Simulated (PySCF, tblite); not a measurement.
**C4H5BrCl radical: geometry, infrared bands and EPR parameters**

Aim: predict the infrared bands and EPR parameters of C4H5BrCl radical (`C=C(Br)[C](C)Cl`).

Computed with tblite 0.8.0 and PySCF 2.14.0, with density-fitted response routines of our own, on a single molecule in the gas phase. Atoms are numbered from 0 throughout.

**1. The starting structure**

11 atoms, charge 0, multiplicity 2; geometry from: force field or distance geometry start.

Bonds of the start (Å): C0–C1 1.35, C1–Br2 1.89, C1–C3 1.45, C3–C4 1.50, C3–Cl5 1.72, C0–H6 1.08, C0–H7 1.09, C4–H8 1.09, C4–H9 1.09, C4–H10 1.10.

**2. Optimising the geometry with GFN2-xTB**

Job settings and geometry (Å):

```
{"job": {"kind": "relax", "xc": "GFN2-xTB", "basis": "xTB"}, "charge": 0, "multiplicity": 2}
C      2.032800     0.079800     0.116000
C      0.806800    -0.430800    -0.142700
Br     0.568200    -2.296100     0.010900
C     -0.329300     0.379400    -0.521200
C     -1.728400     0.046900    -0.100700
Cl    -0.138600     1.721500    -1.574500
H      2.864000    -0.543600     0.392700
H      2.224900     1.153300     0.059600
H     -2.364500     0.932100    -0.137900
H     -1.768600    -0.337000     0.920900
H     -2.161800    -0.702900    -0.780600
```

Run with:

```console
OMP_NUM_THREADS=1 python probes_run.py task.json out
```

This one command runs all jobs of the session in turn.

**Question.** This job is followed by: GFN2-xTB harmonic vibrations, gas phase; UKS B3LYP, def2-TZVP-core on Br, pcH-1 on C Cl H, non-relativistic, mean-field spin-orbit, GIAO. What will the session give for the following? strongest single infrared mode (GFN2-xTB); zero-point energy (GFN2-xTB); g(iso) (B3LYP); ⟨S²⟩; largest a(iso) (averaged by class); surface potential, least and greatest.

As calculated:

| quantity | value |
| --- | --- |
| strongest single infrared mode (GFN2-xTB) | 1052 cm⁻¹, 45 km/mol |
| zero-point energy (GFN2-xTB) | 46.4 kcal/mol |
| g(iso) (B3LYP) | 2.00319 |
| ⟨S²⟩ | 0.776 (exact 0.75) |
| largest a(iso) (averaged by class) | 13C on C3, 72.1 MHz |
| surface potential, least and greatest | -0.43 V and 0.90 V |

In words: Over 69 steps the energy fell by 0.271 eV; of the close pairs, C1–C3 changed most, 1.446 to 1.391 Å. All 27 modes are real, so the xTB geometry is a minimum. The strongest single mode, at 1052 cm⁻¹, is spread over many atoms; the largest shares are those of H8, C1, H7. Unscaled tight-binding wavenumbers are off by several per cent, some by more. Its intensities can rank the bands wrongly. The largest spin populations lie on C0 (0.62 e), C3 (0.61 e). The isotropic g lies 0.9 ppt above the free-electron value. The hyperfine terms hold no scalar relativity, which the heavier nuclei need.

Wall time with 11 atoms in the input: PySCF, 2.5 min, on one thread of Arm Neoverse V2. Time covers all that its run computed. The hosts were shared, so times are rough.
